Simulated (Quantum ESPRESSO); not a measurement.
# TiSe (Pm-3m) in Quantum ESPRESSO: notebook, part 4 of 4

Quantum ESPRESSO 7.5.

**6. Phonons, LDA, target pressure 80 GPa, at which the enthalpy is minimised**

File pw.in:

```
&CONTROL
  calculation = 'scf'
  prefix = 'pwscf'
  outdir = './tmp'
  pseudo_dir = './pseudo'
  tprnfor = .true.
  tstress = .true.
  disk_io = 'low'
/
&SYSTEM
  ibrav = 0
  nat = 2
  ntyp = 2
  ecutwfc = 45
  ecutrho = 360
  nbnd = 15
  occupations = 'smearing'
  smearing = 'mv'
  degauss = 0.01469973
/
&ELECTRONS
  conv_thr = 4d-10
  electron_maxstep = 120
  mixing_beta = 0.5
/
ATOMIC_SPECIES
Ti    47.8670 ti_lda_v1.4.uspp.F.UPF
Se    78.9710 se_lda_v1.uspp.F.UPF
CELL_PARAMETERS angstrom
   3.4034008100    0.0000000000    0.0000000000
   0.0000000000    3.4034008100    0.0000000000
   0.0000000000    0.0000000000    3.4034008100
ATOMIC_POSITIONS crystal
Ti     0.0000000000    0.0000000000    0.0000000000
Se     0.5000000000    0.5000000000    0.5000000000
K_POINTS automatic
8 8 8 0 0 0
```

File relax.in:

```
&CONTROL
  calculation = 'vc-relax'
  prefix = 'pwscf'
  outdir = './tmp'
  pseudo_dir = './pseudo'
  tprnfor = .true.
  tstress = .true.
  disk_io = 'low'
  nstep = 40
  forc_conv_thr = 0.0001
  etot_conv_thr = 1d-06
/
&SYSTEM
  ibrav = 0
  nat = 2
  ntyp = 2
  ecutwfc = 45
  ecutrho = 360
  nbnd = 15
  occupations = 'smearing'
  smearing = 'mv'
  degauss = 0.01469973
/
&ELECTRONS
  conv_thr = 4d-10
  electron_maxstep = 120
  mixing_beta = 0.5
/
&IONS
  ion_dynamics = 'bfgs'
/
&CELL
  cell_dynamics = 'bfgs'
  press = 800
  press_conv_thr = 0.2
/
ATOMIC_SPECIES
Ti    47.8670 ti_lda_v1.4.uspp.F.UPF
Se    78.9710 se_lda_v1.uspp.F.UPF
CELL_PARAMETERS angstrom
   3.4034008100    0.0000000000    0.0000000000
   0.0000000000    3.4034008100    0.0000000000
   0.0000000000    0.0000000000    3.4034008100
ATOMIC_POSITIONS crystal
Ti     0.0000000000    0.0000000000    0.0000000000
Se     0.5000000000    0.5000000000    0.5000000000
K_POINTS automatic
8 8 8 0 0 0
```

File scf2.in:

```
&CONTROL
  calculation = 'scf'
  prefix = 'pwscf'
  outdir = './tmp'
  pseudo_dir = './pseudo'
  tprnfor = .true.
  tstress = .true.
  disk_io = 'low'
/
&SYSTEM
  ibrav = 0
  nat = 2
  ntyp = 2
  ecutwfc = 45
  ecutrho = 360
  nbnd = 15
  occupations = 'smearing'
  smearing = 'mv'
  degauss = 0.01469973
/
&ELECTRONS
  conv_thr = 1d-13
  electron_maxstep = 120
  mixing_beta = 0.5
  startingpot = 'file'
  startingwfc = 'file'
/
ATOMIC_SPECIES
Ti    47.8670 ti_lda_v1.4.uspp.F.UPF
Se    78.9710 se_lda_v1.uspp.F.UPF
CELL_PARAMETERS angstrom
   2.8323140548    0.0000000000    0.0000000000
   0.0000000000    2.8323140548    0.0000000000
   0.0000000000    0.0000000000    2.8323140548
ATOMIC_POSITIONS crystal
Ti     0.0000000000    0.0000000000    0.0000000000
Se     0.5000000000    0.5000000000    0.5000000000
K_POINTS automatic
8 8 8 0 0 0
```

File ph.in:

```
phonons of TiSe
&INPUTPH
  prefix = 'pwscf'
  outdir = './tmp'
  tr2_ph = 1d-16
  fildyn = 'dyn'
  niter_ph = 60
  alpha_mix(1) = 0.4
/
0.0000000000 0.0000000000 0.0000000000
```

File dynmat.in:

```
&INPUT
  fildyn = 'dyn'
  asr = 'crystal'
  filout = 'dynmat.disp'
  fileig = 'dynmat.eig'
/
```

Potentials or basis: GBRV 1.5 LDA.

The run is started by

```bash
$ OMP_NUM_THREADS=1 pw.x -in pw.in > pw.out
$ OMP_NUM_THREADS=1 pw.x -in relax.in > relax.out
$ OMP_NUM_THREADS=1 pw.x -in scf2.in > scf2.out
$ OMP_NUM_THREADS=1 ph.x -in ph.in > ph.out
$ OMP_NUM_THREADS=1 dynmat.x -in dynmat.in > dynmat.out
```

pw.out:

```text
This program is part of the open-source Quantum ESPRESSO suite
     for quantum simulation of materials; please cite
[... 9 lines left out ...]
     --------------------
     sticks:   dense  smooth     PW     G-vecs:    dense   smooth      PW
     Sum        1201     593    185                30839    10827    1935

     Using Slab Decomposition

     bravais-lattice index     =            0
     lattice parameter (alat)  =       6.4315  a.u.
     unit-cell volume          =     266.0332 (a.u.)^3
     number of atoms/cell      =            2
     number of atomic types    =            2
     number of electrons       =        18.00
     number of Kohn-Sham states=           15
     kinetic-energy cutoff     =      45.0000  Ry
     charge density cutoff     =     360.0000  Ry
     scf convergence threshold =      4.0E-10
     mixing beta               =       0.5000
     number of iterations used =            8  plain     mixing
     Exchange-correlation= SLA  PZ   NOGX NOGC
                           (   1   1   0   0   0   0   0)

     celldm(1)=   6.431495  celldm(2)=   0.000000  celldm(3)=   0.000000
     celldm(4)=   0.000000  celldm(5)=   0.000000  celldm(6)=   0.000000

     crystal axes: (cart. coord. in units of alat)
               a(1) = (   1.000000   0.000000   0.000000 )
               a(2) = (   0.000000   1.000000   0.000000 )
               a(3) = (   0.000000   0.000000   1.000000 )

     reciprocal axes: (cart. coord. in units 2 pi/alat)
               b(1) = (  1.000000  0.000000  0.000000 )
               b(2) = (  0.000000  1.000000  0.000000 )
               b(3) = (  0.000000  0.000000  1.000000 )

     PseudoPot. # 1 for Ti read from file:
     ti_lda_v1.4.uspp.F.UPF
     Pseudo is Ultrasoft + core correction, Zval = 12.0
     Generated by new atomic code, or converted to UPF format
     Using radial grid of  851 points,  6 beta functions with:
                l(1) =   0
                l(2) =   0
                l(3) =   1
                l(4) =   1
                l(5) =   2
                l(6) =   2
     Q(r) pseudized with  6 coefficients,  rinner =    1.000   1.000   1.000
                                                       1.000   1.000

     PseudoPot. # 2 for Se read from file:
     se_lda_v1.uspp.F.UPF
     Pseudo is Ultrasoft + core correction, Zval =  6.0
     Generated by new atomic code, or converted to UPF format
     Using radial grid of  877 points,  6 beta functions with:
                l(1) =   0
                l(2) =   0
                l(3) =   1
                l(4) =   1
                l(5) =   2
                l(6) =   2
     Q(r) pseudized with  8 coefficients,  rinner =    1.300   1.300   1.300
                                                       1.300   1.300

     atomic species   valence    mass     pseudopotential
     Ti               12.00    47.86700     Ti( 1.00)
     Se                6.00    78.97100     Se( 1.00)

     48 Sym. Ops., with inversion, found

   Cartesian axes

     site n.     atom                  positions (alat units)
         1        Ti     tau(   1) = (   0.0000000   0.0000000   0.0000000  )
         2        Se     tau(   2) = (   0.5000000   0.5000000   0.5000000  )

     number of k points=    35  Marzari-Vanderbilt smearing, width (Ry)=  0.0147
                       cart. coord. in units 2pi/alat
        k(    1) = (   0.0000000   0.0000000   0.0000000), wk =   0.0039062
        k(    2) = (   0.0000000   0.0000000   0.1250000), wk =   0.0234375
        k(    3) = (   0.0000000   0.0000000   0.2500000), wk =   0.0234375
        k(    4) = (   0.0000000   0.0000000   0.3750000), wk =   0.0234375
        k(    5) = (   0.0000000   0.0000000  -0.5000000), wk =   0.0117188
        k(    6) = (   0.0000000   0.1250000   0.1250000), wk =   0.0468750
[... 27 lines left out ...]
        k(   34) = (   0.3750000  -0.5000000  -0.5000000), wk =   0.0234375
        k(   35) = (  -0.5000000  -0.5000000  -0.5000000), wk =   0.0039062

     Dense  grid:    30839 G-vectors     FFT dimensions: (  40,  40,  40)

     Smooth grid:    10827 G-vectors     FFT dimensions: (  27,  27,  27)

     Check: negative core charge=   -0.000007

     Initial potential from superposition of free atoms

     starting charge      16.9999, renormalised to      18.0000

     negative rho (up, down):  7.935E-04 0.000E+00
     Starting wfcs are   14 randomized atomic wfcs +    1 random wfcs

     Self-consistent Calculation

     iteration #  1     ecut=    45.00 Ry     beta= 0.50
     Davidson diagonalization with overlap
     ethr =  1.00E-02,  avg # of iterations =  4.2

     negative rho (up, down):  7.399E-04 0.000E+00
[... 85 lines left out ...]
     iteration # 11     ecut=    45.00 Ry     beta= 0.50
     Davidson diagonalization with overlap
     ethr =  4.15E-12,  avg # of iterations =  1.0

     negative rho (up, down):  4.880E-04 0.000E+00

     End of self-consistent calculation

          k = 0.0000 0.0000 0.0000 (  1357 PWs)   bands (ev):

   -46.6390 -23.1442 -23.1442 -23.1442  -4.3370   8.8135   8.8135   8.8135
     9.1568   9.1568  11.4163  11.4163  11.4163  11.7236  18.0682
[... 163 lines left out ...]
   -46.6224 -23.2054 -23.2054 -23.1931  -2.0466   5.2587   5.2587   5.7196
    11.2021  11.9081  11.9081  12.1703  13.0889  13.3300  14.3977

          k =-0.5000-0.5000-0.5000 (  1376 PWs)   bands (ev):

   -46.6216 -23.2039 -23.2039 -23.2039  -1.8957   5.2472   5.2472   5.2472
    12.1767  12.1767  12.7824  12.7824  13.1866  13.1866  13.1866

     the Fermi energy is    10.4728 ev

!    total energy              =    -162.52230372 Ry
     estimated scf accuracy    <          1.0E-10 Ry
     smearing contrib. (-TS)   =       0.00035474 Ry
     internal energy E=F+TS    =    -162.52265846 Ry

     The total energy is F=E-TS. E is the sum of the following terms:
     one-electron contribution =     -48.75411089 Ry
     hartree contribution      =      30.67095034 Ry
     xc contribution           =     -47.07608788 Ry
     ewald contribution        =     -97.36341003 Ry

     convergence has been achieved in  11 iterations

     negative rho (up, down):  4.880E-04 0.000E+00

     Forces acting on atoms (cartesian axes, Ry/au):

     atom    1 type  1   force =     0.00000000    0.00000000    0.00000000
     atom    2 type  2   force =     0.00000000    0.00000000    0.00000000

     Total force =     0.000000     Total SCF correction =     0.000000

     Computing stress (Cartesian axis) and pressure

     negative rho (up, down):  4.880E-04 0.000E+00
          total   stress  (Ry/bohr**3)                   (kbar)     P=     -206.11
  -0.00140108   0.00000000   0.00000000         -206.11        0.00        0.00
   0.00000000  -0.00140108   0.00000000            0.00     -206.11        0.00
   0.00000000   0.00000000  -0.00140108            0.00        0.00     -206.11

=------------------------------------------------------------------------------=
   JOB DONE.
=------------------------------------------------------------------------------=
```

relax.out:

```text
This program is part of the open-source Quantum ESPRESSO suite
     for quantum simulation of materials; please cite
[... 9 lines left out ...]
     --------------------
     sticks:   dense  smooth     PW     G-vecs:    dense   smooth      PW
     Sum        1201     593    185                30839    10827    1935
[... 2387 lines left out ...]
   0.00544145   0.00000000   0.00000000          800.47        0.00        0.00
   0.00000000   0.00544145   0.00000000            0.00      800.47        0.00
   0.00000000   0.00000000   0.00544145            0.00        0.00      800.47

=------------------------------------------------------------------------------=
   JOB DONE.
=------------------------------------------------------------------------------=
```

scf2.out:

```text
This program is part of the open-source Quantum ESPRESSO suite
     for quantum simulation of materials; please cite
[... 9 lines left out ...]
     --------------------
     sticks:   dense  smooth     PW     G-vecs:    dense   smooth      PW
     Sum         829     421    137                17773     6235    1213
[... 339 lines left out ...]
   0.00544144   0.00000000   0.00000000          800.46        0.00        0.00
   0.00000000   0.00544144   0.00000000            0.00      800.46        0.00
   0.00000000   0.00000000   0.00544144            0.00        0.00      800.46

=------------------------------------------------------------------------------=
   JOB DONE.
=------------------------------------------------------------------------------=
```

Wall time 2.6 min (1 thread of Arm Neoverse V2, shared host); peak memory 0.15 GiB.

Results:

```
Free energy                            : -2210.4378 eV
Relaxed volume                         : 11.36 Å³/atom
Relaxed cell                           : a = 2.832 Å, b = 2.832 Å, c = 2.832 Å, α = 90.00°, β = 90.00°, γ = 90.00°
Space group after relaxing (to 0.05 Å) : Pm-3m (No. 221)
Pressure after relaxing                : 80.0 GPa
Band gap on the k mesh                 : none (metal or under the smearing width)
Highest phonon frequency at Γ          : 340 cm⁻¹
```

Step by step:
```tsv
step	energy change (eV)	largest force (eV/Å)	pressure (GPa)	volume (Å³)
1	0.0000	0.0000	-20.61	39.42
2	0.2663	0.0000	59.04	23.93
3	1.3526	0.0000	101.42	21.72
4	0.7570	0.0000	78.76	22.78
5	0.7870	0.0000	79.94	22.72
6	0.7887	0.0000	80.00	22.72
```

Final structure:
```xyz
2
Lattice="2.8323 0.0000 0.0000 0.0000 2.8323 0.0000 0.0000 0.0000 2.8323" Properties=species:S:1:pos:R:3 pbc="T T T"
Ti    0.0000    0.0000    0.0000
Se    1.4162    1.4162    1.4162
```

Phonon frequencies in cm⁻¹ (negative: imaginary):
```csv
q point,frequencies
"(0.000, 0.000, 0.000)",-8 -8 -8 340 340 340
```

Optical modes at Γ, degenerate ones joined:
```tsv
cm⁻¹	components	symmetry	active in
340	3	T1u	IR
```

Caveat: the mesh is thin for the phonons of a metal; the volume moved by over 15 % at a fixed basis, so the end points are rough; the cell is more than 3 GPa from zero pressure, which shifts response properties.

**7. Overview**

| cell | gap on the mesh (eV) | pressure (GPa) |
| --- | --- | --- |
| relaxed | none | 0.0 |
| relaxed to 10 GPa | none | 10.0 |
| relaxed to 25 GPa | none | 25.0 |
| relaxed to 50 GPa | none | 50.0 |
| relaxed to 80 GPa | none | 80.0 |

Alike in all rows: task phonons; level LDA; potentials or basis GBRV 1.5 LDA; no spin polarisation; k mesh 8 × 8 × 8; cutoff (eV) 612; smearing cold 0.2 eV.

Caveats: the mesh is thin for the phonons of a metal; the volume moved by over 15 % at a fixed basis, so the end points are rough; the cell is more than 3 GPa from zero pressure, which shifts response properties (some runs).

Total energies depend on the potentials used, so only differences within one code and one set of settings carry meaning.
